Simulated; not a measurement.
## NiF: relaxation of cell and atoms with LDA

NiF:

```
Ni F
1.0
     0.00000    2.33484    2.33484
     2.33484    0.00000    2.33484
     2.33484    2.33484    0.00000
Ni F
1 1
Direct
  0.00000 0.00000 0.00000
  0.75000 0.75000 0.75000
```

The cell was built by a generator and needn't be a form met in nature.

| Quantity | Value |
| --- | --- |
| Program | unnamed code |
| Task | relaxation of cell and atoms |
| Functional | LDA |
| Potentials or basis | built-in PAW |
| Cutoff | 420 eV (not typed: the program's choice for these potentials) |
| k mesh | 7 × 7 × 7 |
| Occupations | fermi-dirac, width 0.05 eV |
| Spin | collinear spin, ferromagnetic start |
| Starting moments | [1.0, 0.0] μB |
| Target pressure | 30 GPa |
| Target pressure (GPa) | 30 |

```yaml
Relaxed_volume: 10.10 Å³/atom
Relaxed_cell: a = 3.057 Å, b = 3.057 Å, c = 3.057 Å, α = 60.00°, β = 60.00°, γ = 60.00°
Space_group_after_relaxing_to_0.05_Å: F-43m (No. 216)
Energy_change_on_relaxing_the_enthalpy_is_what_falls: +153.4 meV/atom
Ionic_steps: 8
Pressure_after_relaxing: 30.0 GPa
Band_gap_on_the_k_mesh: none (metal or under the smearing width)
Net_moment: 1.09 μB per cell
Absolute_moment: 1.19 μB per cell
Site_moments: Ni +0.99; F +0.10 μB
```

Step by step:
| step | energy change (eV) | largest force (eV/Å) | volume (Å³) |
| --- | --- | --- | --- |
| 1 | 0.0000 | 0.0000 | 25.46 |
| 2 | 0.0710 | 0.0000 | 21.89 |
| 3 | 0.4045 | 0.0000 | 19.67 |
| 4 | 0.2708 | 0.0000 | 20.34 |
| 5 | 0.2840 | 0.0000 | 20.26 |
| 6 | 0.2940 | 0.0000 | 20.26 |
| 7 | 0.3068 | 0.0000 | 20.19 |
| 8 | 0.3068 | 0.0000 | 20.19 |

Final structure:
```
Ni F
1.0
     0.00000    2.16133    2.16133
     2.16133    0.00000    2.16133
     2.16133    2.16133    0.00000
Ni F
1 1
Direct
  0.00000 0.00000 0.00000
  0.75000 0.75000 0.75000
```

Levels at points of the mesh, in eV from the Fermi level:
Spin up:
```
           k point  band 11  band 12  band 13  band 14  band 15  band 16
(0.00, 0.00, 0.00)    -1.99    -0.47    -0.47    -0.47    14.39    14.39
```
Spin down:
```tsv
k point	band 8	band 9	band 10	band 11	band 12	band 13	band 14	band 15	band 16	band 17
(0.00, 0.00, 0.00)	-8.97	-2.25	-1.20	-1.20	0.57	0.57	0.57	14.51	14.51	14.51
```

Wall time 10 s on 2 threads of Arm Neoverse V2 (shared host), peak memory 0.29 GiB.

Caveat: the volume moved by over 15 %; the plane-wave basis is chosen anew once the cell has moved, so the energies of steps on either side of that aren't comparable; the pressure holds a Pulay correction of +0.9 GPa for the finite cutoff; a cell with one magnetic atom can't hold antiferromagnetic order, which such compounds often take; semilocal functionals often make such compounds metallic where correlation or magnetic order opens a gap, which also shifts bond lengths; the PAW data sets come from PBE, with cores solved anew for the run's functional, which leaves a small shift of forces and pressure. With open d or f shells a metallic result of LDA can be an artefact of self-interaction; +U or a hybrid may open a gap.
